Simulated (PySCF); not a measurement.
**C₆H₅F₃O: a tour of settings**

Which settings matter for C₆H₅F₃O (`FC(F)OC1=CC=C[C@H]1F`)?

Computed with PySCF 2.14.0, with density-fitted response routines of our own, on a single molecule, in the gas phase or a continuum. Atoms count from 0, in the outputs and in this text.

## 1. The starting structure

15 atoms, charge 0, multiplicity 1; geometry from: GFN2-xTB.

Bonds of the start (Å): F0–C1 1.34, C1–F2 1.36, C1–O3 1.36, O3–C4 1.37, C4–C5 1.34, C5–C6 1.45, C6–C7 1.34, C7–C8 1.50, C8–F9 1.38, C8–C4 1.52, C1–H10 1.10, C5–H11 1.07, C6–H12 1.07, C7–H13 1.07, C8–H14 1.10.

## 2. Shielding tensors: X3LYP/6-311G** in benzene

What the job is given:

```
{"job": {"kind": "nmr", "xc": "X3LYP", "basis": "6-311G**", "solvent": "benzene", "pop": true, "grid": 3, "scf": {"aux": "def2-universal-jkfit"}}, "charge": 0, "multiplicity": 1}
F      3.337204    -1.235181    -0.480139
C      2.319077    -0.415631    -0.198982
F      2.516809     0.704730    -0.941731
O      1.176707    -1.050845    -0.567260
C     -0.024611    -0.510542    -0.195613
C     -1.218019    -1.101708    -0.348035
C     -2.253497    -0.197275     0.124491
C     -1.711770     0.948102     0.546766
C     -0.226173     0.900782     0.320861
F      0.509331     1.198150     1.445759
H      2.378448    -0.126126     0.864468
H     -1.394223    -2.085096    -0.737400
H     -3.297046    -0.451878     0.127922
H     -2.195175     1.800964     0.980942
H      0.078523     1.629545    -0.445996
```

Method: GIAO X3LYP/6-311G** NMR shielding, non-relativistic, IEF-PCM benzene.

The run is started by

```sh
$ OMP_NUM_THREADS=1 python probes_run.py task.json out
```

This one command runs all jobs of the session in turn.

Output:

```text
final grid: 190616 points
cycle   1  E = -606.0979790772  dE =  1.879e+00  |g| = 1.068e+00  |ddm| = 3.475e+00
cycle   2  E = -605.8687905972  dE =  2.292e-01  |g| = 1.615e+00  |ddm| = 1.587e+00
cycle   3  E = -606.2831395127  dE = -4.143e-01  |g| = 1.200e-01  |ddm| = 9.895e-01
cycle   4  E = -606.2849823789  dE = -1.843e-03  |g| = 8.271e-02  |ddm| = 1.439e-01
cycle   5  E = -606.2864364827  dE = -1.454e-03  |g| = 1.952e-02  |ddm| = 6.449e-02
cycle   6  E = -606.2865169853  dE = -8.050e-05  |g| = 5.133e-03  |ddm| = 1.666e-02
cycle   7  E = -606.2865226717  dE = -5.686e-06  |g| = 1.518e-03  |ddm| = 4.506e-03
cycle   8  E = -606.2865230068  dE = -3.350e-07  |g| = 2.842e-04  |ddm| = 1.024e-03
cycle   9  E = -606.2865230180  dE = -1.124e-08  |g| = 1.177e-04  |ddm| = 2.442e-04
cycle  10  E = -606.2865230204  dE = -2.441e-09  |g| = 2.170e-05  |ddm| = 8.892e-05
cycle  11  E = -606.2865230205  dE = -5.525e-11  |g| = 1.505e-05  |ddm| = 2.580e-05
converged SCF energy = -606.2865230205

GIAO shielding tensors (ppm)
atom      isotropic    diamagn.    paramagn.     s11        s22        s33       span
  0 F      279.252     463.481    -184.229    188.224    300.906    348.627    160.403
  1 C       64.285     247.015    -182.730     45.670     68.911     78.275     32.604
  2 F      272.407     473.303    -200.896    189.607    262.083    365.532    175.925
  3 O      156.922     394.968    -238.046    115.768    141.167    213.831     98.063
  4 C       20.215     257.854    -237.639    -73.724     29.632    104.736    178.460
  5 C       69.041     253.096    -184.054    -15.388     78.746    143.765    159.153
  6 C       45.900     253.463    -207.563    -64.120     51.258    150.562    214.682
  7 C       55.179     255.678    -200.499    -48.261     69.957    143.841    192.101
  8 C       89.256     248.243    -158.987     57.148     84.373    126.247     69.099
  9 F      429.378     470.587     -41.209    379.687    420.371    488.075    108.387
 10 H       24.778      29.568      -4.791     20.925     25.802     27.605      6.680
 11 H       26.514      31.374      -4.860     24.623     25.024     29.895      5.272
 12 H       25.754      29.681      -3.927     24.142     25.309     27.810      3.668
 13 H       26.212      30.465      -4.252     24.442     26.594     27.602      3.160
 14 H       26.169      30.819      -4.650     23.799     25.773     28.936      5.137
```

Wall time 82 s (1 thread, shared host).

No reference compound was run at this level, so shieldings alone are listed.

```csv
atoms,environment,σ (ppm)
C4,alkene carbon bearing oxygen,20.2
C6,alkene CH,45.9
C7,alkene CH,55.2
C1,sp3 CH bonded to 2 F and O,64.3
C5,β carbon of an enol-ether or enamine type C=C,69.0
C8,allylic sp3 CH bonded to F,89.3
H10,hydrogen on an sp3 CH bonded to 2 F and O,24.78
H12,hydrogen on an alkene CH,25.75
H14,hydrogen on an allylic sp3 CH bonded to F,26.17
H13,hydrogen on an alkene CH,26.21
H11,hydrogen on a β carbon of an enol-ether or enamine type C=C,26.51
F2,fluorine of a CF2 group,272.4
F0,fluorine of a CF2 group,279.3
F9,fluorine on an sp3 carbon,429.4
O3,ether oxygen,156.9
```

The run also stored atomic charges by several schemes (e):

```csv
atoms,Mulliken,IAO,Hirshfeld,ESP fit
F0,-0.20,-0.29,-0.10,-0.20
C1,0.45,0.61,0.21,0.48
F2,-0.24,-0.31,-0.11,-0.23
O3,-0.30,-0.31,-0.11,-0.30
C4,0.09,0.17,0.07,0.16
C5,-0.10,-0.19,-0.07,-0.31
C6,-0.08,-0.13,-0.04,-0.03
C7,-0.16,-0.19,-0.07,-0.47
C8,0.17,0.15,0.06,0.50
F9,-0.27,-0.32,-0.11,-0.28
```

Mayer bond orders: F0–C1 1.09, C1–F2 1.01, C1–O3 1.08, O3–C4 1.02, C4–C5 1.75, C5–C6 1.07, C6–C7 1.81, C7–C8 1.01, C8–F9 0.90, C8–C4 0.98.

Ring of atoms C4, C5, C6, C7, C8: NICS(0) 0.0, NICS(1) -1.2, NICS(1)zz 3.7 ppm (means of both faces).

## 3. Excited states and response: PBE0/ANO-RCC-VDZP

Same as in step 2 but for these lines:

```diff
@@ -1,2 +1,2 @@
-{"job": {"kind": "nmr", "xc": "X3LYP", "basis": "6-311G**", "solvent": "benzene", "pop": true, "grid": 3, "scf": {"aux": "def2-universal-jkfit"}}, "charge": 0, "multiplicity": 1}
+{"job": {"kind": "uv", "xc": "PBE0", "basis": "ANO-RCC-VDZP", "nstates": 3, "ntriplets": 5, "tda": false, "scf": {"guess": "atom", "conv": 1e-07}}, "charge": 0, "multiplicity": 1}
 F      3.337204    -1.235181    -0.480139
```

Level: TDDFT PBE0/ANO-RCC-VDZP, vertical, gas phase, core orbitals frozen in the response.

Output:

```text
final grid: 140128 points
cycle   1  E = -605.6383093477  dE =  2.986e+00  |g| = 1.063e+00  |ddm| = 5.796e+00
cycle   2  E = -605.5509320934  dE =  8.738e-02  |g| = 1.251e+00  |ddm| = 1.976e+00
cycle   3  E = -605.8915711187  dE = -3.406e-01  |g| = 1.846e-01  |ddm| = 1.260e+00
cycle   4  E = -605.8983300037  dE = -6.759e-03  |g| = 8.104e-02  |ddm| = 2.670e-01
cycle   5  E = -605.8997896733  dE = -1.460e-03  |g| = 2.379e-02  |ddm| = 9.550e-02
cycle   6  E = -605.8999063845  dE = -1.167e-04  |g| = 6.258e-03  |ddm| = 2.448e-02
cycle   7  E = -605.8999143530  dE = -7.968e-06  |g| = 1.506e-03  |ddm| = 6.151e-03
cycle   8  E = -605.8999148092  dE = -4.563e-07  |g| = 3.137e-04  |ddm| = 1.426e-03
cycle   9  E = -605.8999148259  dE = -1.670e-08  |g| = 1.859e-04  |ddm| = 4.743e-04
converged SCF energy = -605.8999148259

Static polarisability (au): isotropic 66.274, principal 42.975 69.097 86.750

Singlet excitations
state   eV       nm        f      main configurations
  1   4.0617    305.3   0.06620   H->L 0.99
  2   5.9960    206.8   0.00372   H->L+1 0.99
  3   6.4697    191.6   0.02721   H-1->L 0.59, H-2->L 0.25

Triplet excitations (Tamm-Dancoff, eV): 2.3868 4.7967 5.9252 6.1633 6.2764
```

Wall time 63 s (1 thread, shared host).

Frontier orbitals and where they lie:

```csv
orbital,eV,atoms
HOMO−3,-10.28,"F9 30 %, C8 15 %, C7 10 %"
HOMO−2,-9.85,"F9 20 %, C8 16 %, O3 14 %"
HOMO−1,-9.39,"C6 25 %, C5 19 %, C7 12 %"
HOMO,-6.58,"C7 25 %, C4 21 %, C5 19 %"
LUMO,-1.61,"C4 19 %, C7 17 %, C6 16 %"
LUMO+1,0.55,"H12 29 %, H13 18 %, H11 18 %"
LUMO+2,1.23,"H10 40 %, C1 12 %, H14 11 %"
```

With each of the 3 states as a Gaussian band of 0.4 eV half-width at 1/e, the curve within the window shown has maxima at 305 nm (ε 2,700), 192 nm (ε 1,100) L/(mol cm). Beyond the last state computed it falls off for lack of states. The curve at chosen wavelengths:

```json
{"nm": "183", "ε (L/mol/cm)": "631"}
{"nm": "190", "ε (L/mol/cm)": "1111"}
{"nm": "197", "ε (L/mol/cm)": "986"}
{"nm": "204", "ε (L/mol/cm)": "558"}
{"nm": "211", "ε (L/mol/cm)": "255"}
{"nm": "218", "ε (L/mol/cm)": "105"}
{"nm": "225", "ε (L/mol/cm)": "37"}
{"nm": "232", "ε (L/mol/cm)": "11"}
{"nm": "239", "ε (L/mol/cm)": "4"}
{"nm": "246", "ε (L/mol/cm)": "8"}
{"nm": "253", "ε (L/mol/cm)": "34"}
{"nm": "260", "ε (L/mol/cm)": "121"}
{"nm": "267", "ε (L/mol/cm)": "329"}
{"nm": "274", "ε (L/mol/cm)": "711"}
{"nm": "281", "ε (L/mol/cm)": "1256"}
{"nm": "288", "ε (L/mol/cm)": "1864"}
{"nm": "295", "ε (L/mol/cm)": "2375"}
{"nm": "302", "ε (L/mol/cm)": "2651"}
{"nm": "309", "ε (L/mol/cm)": "2637"}
{"nm": "316", "ε (L/mol/cm)": "2372"}
{"nm": "323", "ε (L/mol/cm)": "1954"}
{"nm": "330", "ε (L/mol/cm)": "1491"}
{"nm": "337", "ε (L/mol/cm)": "1065"}
{"nm": "344", "ε (L/mol/cm)": "718"}
{"nm": "351", "ε (L/mol/cm)": "461"}
{"nm": "358", "ε (L/mol/cm)": "283"}
```

Ground-state properties from the same run:

```csv
property,computed
dipole moment (D),2.82
polarisability (Å³),9.82
HOMO–LUMO gap (eV),4.97
−ε(HOMO) (eV),6.58
```

## 4. NMR shieldings: PBE0/pcSseg-1

Same as in step 3 but for these lines:

```diff
@@ -1,2 +1,2 @@
-{"job": {"kind": "uv", "xc": "PBE0", "basis": "ANO-RCC-VDZP", "nstates": 3, "ntriplets": 5, "tda": false, "scf": {"guess": "atom", "conv": 1e-07}}, "charge": 0, "multiplicity": 1}
+{"job": {"kind": "nmr", "xc": "PBE0", "basis": "pcSseg-1", "pop": true, "scf": {"aux": "sto-3g", "max_cycle": 82}, "gauge": [0, 0, 50]}, "charge": 0, "multiplicity": 1}
 F      3.337204    -1.235181    -0.480139
```

Level: common gauge origin PBE0/pcSseg-1 NMR shielding, non-relativistic, gas phase.

Output:

```text
final grid: 140128 points
cycle   1  E = -611.6458291662  dE =  1.571e+00  |g| = 7.847e-01  |ddm| = 3.862e+00
cycle   2  E = -611.6333682051  dE =  1.246e-02  |g| = 8.938e-01  |ddm| = 1.145e+00
cycle   3  E = -611.7828925054  dE = -1.495e-01  |g| = 1.268e-01  |ddm| = 7.278e-01
cycle   4  E = -611.7847768123  dE = -1.884e-03  |g| = 9.423e-02  |ddm| = 1.901e-01
cycle   5  E = -611.7868767316  dE = -2.100e-03  |g| = 1.925e-02  |ddm| = 9.244e-02
cycle   6  E = -611.7869516120  dE = -7.488e-05  |g| = 4.615e-03  |ddm| = 2.005e-02
cycle   7  E = -611.7869563315  dE = -4.719e-06  |g| = 2.060e-03  |ddm| = 5.902e-03
cycle   8  E = -611.7869573130  dE = -9.816e-07  |g| = 4.909e-04  |ddm| = 2.024e-03
cycle   9  E = -611.7869573759  dE = -6.290e-08  |g| = 2.547e-04  |ddm| = 6.753e-04
cycle  10  E = -611.7869573895  dE = -1.360e-08  |g| = 1.128e-04  |ddm| = 2.526e-04
cycle  11  E = -611.7869573926  dE = -3.055e-09  |g| = 2.434e-05  |ddm| = 1.323e-04
cycle  12  E = -611.7869573927  dE = -1.378e-10  |g| = 9.453e-06  |ddm| = 3.413e-05
converged SCF energy = -611.7869573927

GIAO shielding tensors (ppm)
atom      isotropic    diamagn.    paramagn.     s11        s22        s33       span
  0 F      346.304      78.736     267.568    138.083    282.877    617.952    479.869
  1 C      573.145    2124.725   -1551.580    135.632    750.002    833.800    698.168
  2 F      190.655   -1232.084    1422.739   -139.382    237.469    473.879    613.261
  3 O      191.956    -674.948     866.904   -554.226    434.089    696.005   1250.232
  4 C      110.920     320.127    -209.207    -43.879     36.267    340.372    384.251
  5 C      -52.023    -558.689     506.666   -500.484   -207.842    552.259   1052.743
  6 C      100.577     278.816    -178.238   -433.576     65.736    669.572   1103.148
  7 C      322.926    1303.165    -980.239   -211.366    404.136    776.007    987.373
  8 C       21.788    -170.932     192.719   -245.919    -66.453    377.734    623.653
  9 F      297.245    3330.029   -3032.784     12.975    277.233    601.526    588.552
 10 H      854.712    4981.379   -4126.666     16.029   1237.106   1311.002   1294.973
 11 H     -266.226   -1657.003    1390.777   -788.765   -453.412    443.498   1232.263
 12 H        3.821     -48.871      52.692   -585.815    -37.073    634.351   1220.166
 13 H      326.749    1739.684   -1412.935   -341.972    498.225    823.996   1165.968
 14 H     -422.550   -2962.986    2540.436   -932.005   -663.591    327.947   1259.952
```

It took 31 s on 1 thread, shared host.

A normal end doesn't make this result sound: the fitting basis sto-3g is not made for Coulomb and exchange fitting here; a common gauge origin replaces GIAOs, so the shieldings depend on where the origin lies. Its shieldings differ from those of step 2 (X3LYP/6-311G**) by up to 830 ppm (H10).

## 5. Spin-spin couplings: KT3/pcseg-1

Same as in step 4 but for these lines:

```diff
@@ -1,2 +1,2 @@
-{"job": {"kind": "nmr", "xc": "PBE0", "basis": "pcSseg-1", "pop": true, "scf": {"aux": "sto-3g", "max_cycle": 82}, "gauge": [0, 0, 50]}, "charge": 0, "multiplicity": 1}
+{"job": {"kind": "j", "xc": "KT3", "basis": "pcseg-1", "scf": {"conv": 1e-11}}, "charge": 0, "multiplicity": 1}
 F      3.337204    -1.235181    -0.480139
```

Level: KT3/pcseg-1 indirect spin-spin coupling, non-relativistic, gas phase.

Output:

```text
final grid: 140128 points
cycle   1  E = -614.2846358793  dE =  1.694e+00  |g| = 1.052e+00  |ddm| = 4.205e+00
cycle   2  E = -613.8317275497  dE =  4.529e-01  |g| = 1.898e+00  |ddm| = 2.297e+00
cycle   3  E = -614.4701996126  dE = -6.385e-01  |g| = 2.348e-01  |ddm| = 1.655e+00
cycle   4  E = -614.4809787291  dE = -1.078e-02  |g| = 1.327e-01  |ddm| = 4.220e-01
cycle   5  E = -614.4851930624  dE = -4.214e-03  |g| = 4.006e-02  |ddm| = 1.745e-01
cycle   6  E = -614.4855738109  dE = -3.807e-04  |g| = 1.017e-02  |ddm| = 5.138e-02
cycle   7  E = -614.4855926653  dE = -1.885e-05  |g| = 4.530e-03  |ddm| = 1.322e-02
cycle   8  E = -614.4855968460  dE = -4.181e-06  |g| = 1.548e-03  |ddm| = 5.480e-03
cycle   9  E = -614.4855974721  dE = -6.260e-07  |g| = 3.570e-04  |ddm| = 1.981e-03
cycle  10  E = -614.4855974981  dE = -2.600e-08  |g| = 1.229e-04  |ddm| = 4.634e-04
cycle  11  E = -614.4855975009  dE = -2.841e-09  |g| = 4.854e-05  |ddm| = 1.660e-04
cycle  12  E = -614.4855975014  dE = -4.784e-10  |g| = 1.327e-05  |ddm| = 5.514e-05
cycle  13  E = -614.4855975014  dE = -5.912e-12  |g| = 9.940e-06  |ddm| = 2.057e-05
cycle  14  E = -614.4855975014  dE = -2.569e-11  |g| = 3.508e-06  |ddm| = 1.378e-05
cycle  15  E = -614.4855975014  dE =  1.364e-12  |g| = 8.523e-07  |ddm| = 3.766e-06
converged SCF energy = -614.4855975014

Indirect spin-spin couplings (Hz)
  i      j    bonds     total        FC       PSO       DSO        SD
  0 F    1 C    1   -231.829  -213.752   -26.997     1.329     7.591
  0 F    2 F    2    177.615    97.962    14.231    -0.237    65.659
  0 F    3 O    2    -46.183   -49.084     4.365    -0.063    -1.401
  0 F    4 C    3      7.526     7.163    -0.144    -0.339     0.846
  0 F    5 C    4      0.944    -0.401     0.997    -0.240     0.588
  0 F    6 C    5      0.313     0.524     0.110    -0.236    -0.085
  0 F    7 C    5      1.401     1.064     0.382    -0.254     0.209
  0 F    8 C    4      0.222     0.429     0.027    -0.233    -0.002
  0 F    9 F    5      9.526     6.973     1.606    -0.678     1.625
  0 F   10 H    2     66.185    71.265    -1.290    -0.543    -3.247
  0 F   11 H    5      0.283     0.236     0.609    -0.619     0.057
  0 F   14 H    5     -0.534     0.107     0.426    -1.043    -0.024
  1 C    2 F    1   -269.572  -255.420   -23.808     1.374     8.283
  1 C    9 F    4     10.327    10.103     0.237     0.365    -0.379
  1 C   10 H    1    230.404   229.386    -0.793     1.811         -
  1 C   11 H    4     -0.328    -0.282     0.190    -0.236         -
  1 C   13 H    5      0.150     0.222     0.141    -0.212         -
  2 F    3 O    2    -21.532   -14.035    -1.551    -0.031    -5.915
  2 F    4 C    3     -4.924    -5.173     0.371     0.089    -0.212
  2 F    5 C    4      4.174     4.385    -0.023    -0.218     0.031
  2 F    6 C    5     -2.042    -1.910     0.179    -0.185    -0.126
  2 F    7 C    5      2.170     2.516    -0.222    -0.132     0.008
  2 F    8 C    4      1.528     1.359     0.181     0.267    -0.279
  2 F    9 F    5     -3.081    -2.901    -1.133     0.431     0.522
  2 F   10 H    2     91.612    97.157    -1.884    -0.247    -3.414
  2 F   11 H    5     -2.032    -1.750     0.617    -0.958     0.058
  2 F   12 H    6      0.214     0.552     0.575    -0.897    -0.016
  2 F   13 H    6     -1.625    -1.248     0.376    -0.668    -0.084
  2 F   14 H    5      1.088     0.824    -1.722     1.810     0.176
  3 O    9 F    3      2.363     0.564     1.142    -0.001     0.658
  3 O   10 H    2     -5.246    -5.596     0.321     0.029         -
  3 O   11 H    3      0.485     0.262     0.281    -0.058         -
  3 O   12 H    4     -1.177    -1.286    -0.057     0.166         -
  3 O   13 H    4      0.843     0.652     0.001     0.190         -
  3 O   14 H    3     -0.555    -0.444    -0.088    -0.024         -
  4 C    9 F    2      7.321    13.903    -7.661     0.212     0.866
  4 C   10 H    3      0.159     0.180    -0.266     0.244         -
  4 C   11 H    2     -5.200    -3.816    -1.114    -0.270         -
  4 C   12 H    3      9.186     9.399     0.220    -0.434         -
  4 C   13 H    3      2.907     2.910     0.386    -0.389         -
  4 C   14 H    2     -1.569    -1.727    -0.109     0.268         -
  5 C    9 F    3      5.188     6.366    -0.729    -0.237    -0.212
  5 C   10 H    4      0.316     0.373     0.162    -0.220         -
  5 C   11 H    1    170.966   170.026    -0.043     0.983         -
  5 C   12 H    2      3.645     4.093    -0.165    -0.284         -
  5 C   13 H    3      9.367     9.643     0.248    -0.524         -
  5 C   14 H    3      2.288     2.418     0.112    -0.242         -
  6 C    9 F    3      9.614    10.675    -0.496    -0.244    -0.322
  6 C   10 H    5     -0.360    -0.277     0.107    -0.191         -
  6 C   11 H    2      1.893     2.353    -0.152    -0.309         -
  6 C   12 H    1    167.493   166.872    -0.260     0.880         -
  6 C   13 H    2     -1.722    -0.118    -1.101    -0.504         -
  6 C   14 H    3      6.027     6.232     0.061    -0.265         -
  7 C    9 F    2      9.072    14.659    -5.751     0.068     0.097
  7 C   10 H    5      0.178     0.247     0.079    -0.147         -
  7 C   11 H    3      7.808     8.053     0.291    -0.535         -
  7 C   12 H    2     -2.363    -0.749    -1.134    -0.479         -
  7 C   13 H    1    179.108   178.359    -0.206     0.955         -
  7 C   14 H    2     -3.369    -3.403    -0.018     0.051         -
  8 C    9 F    1   -189.712  -236.277    26.575     1.134    18.856
  8 C   11 H    3      7.276     7.450     0.242    -0.416         -
  8 C   12 H    3      8.792     8.954     0.263    -0.425         -
  8 C   13 H    2      4.797     4.946    -0.042    -0.107         -
  8 C   14 H    1    164.115   163.355    -0.695     1.455         -
  9 F   10 H    5      0.171     0.168    -2.915     2.419     0.499
  9 F   11 H    4     -0.178     0.038     0.483    -1.422     0.723
  9 F   12 H    4     -0.884    -0.895     0.591    -1.364     0.784
  9 F   13 H    3      2.333     1.800     0.396    -0.225     0.363
  9 F   14 H    2     49.198    44.501     8.936    -0.299    -3.941
 10 H   11 H    5     -0.551    -0.192     0.693    -1.053         -
 10 H   12 H    6     -0.319     0.043     0.620    -0.982         -
 10 H   13 H    6     -0.441    -0.167     0.529    -0.803         -
 10 H   14 H    5      0.208     0.157    -0.037     0.088         -
 11 H   12 H    3      2.295     2.451     0.536    -0.692         -
 11 H   13 H    4      0.261     1.046     1.276    -2.061         -
 11 H   14 H    4     -1.251    -0.614     1.043    -1.680         -
 12 H   13 H    3      5.850     6.424     0.494    -1.068         -
 12 H   14 H    4     -2.428    -1.778     1.023    -1.672         -
 13 H   14 H    3      1.405     1.509     0.516    -0.620         -
```

Run time: 75 s. Hardware: 1 thread, shared host.

This basis has no tight s functions, so the Fermi-contact terms are rough.

A choice of the couplings up to four bonds, sorted by the number of bonds; isotopes 13C, 19F, 1H, 17O:

```csv
pair,bonds,J (Hz),Fermi contact (Hz),dihedral (°)
C1–F2,1,-269.6,-255.4,–
F0–C1,1,-231.8,-213.8,–
C1–H10,1,230.4,229.4,–
C8–F9,1,-189.7,-236.3,–
C7–H13,1,179.1,178.4,–
C5–H11,1,171.0,170.0,–
C6–H12,1,167.5,166.9,–
C8–H14,1,164.1,163.4,–
F0–F2,2,177.6,98.0,–
F2–H10,2,91.6,97.2,–
F0–H10,2,66.2,71.3,–
F9–H14,2,49.2,44.5,–
F0–O3,2,-46.2,-49.1,–
F2–O3,2,-21.5,-14.0,–
C7–F9,2,9.1,14.7,–
C4–F9,2,7.3,13.9,–
O3–H10,2,-5.2,-5.6,–
C6–F9,3,9.6,10.7,-128
C5–H13,3,9.4,9.6,-178
C4–H12,3,9.2,9.4,-179
C8–H12,3,8.8,9.0,-178
C7–H11,3,7.8,8.1,180
F0–C4,3,7.5,7.2,170
C8–H11,3,7.3,7.5,177
C6–H14,3,6.0,6.2,113
H12–H13,3,5.8,6.4,2
C1–F9,4,10.3,10.1,–
F2–C5,4,4.2,4.4,–
H12–H14,4,-2.4,-1.8,–
F2–C8,4,1.5,1.4,–
H11–H14,4,-1.3,-0.6,–
O3–H12,4,-1.2,-1.3,–
```

The spin-dipole term was solved for some atoms only; pairs without it lack that part.

The response was solved for the nuclei of F, H alone, so couplings that need other nuclei can be missing.

Quadrupole couplings from the field gradients of the same density:

```csv
atom,isotope,eQq/h (MHz),η
O3,17O,-11.1,0.70
```

(Continued in part 2 of 2.)
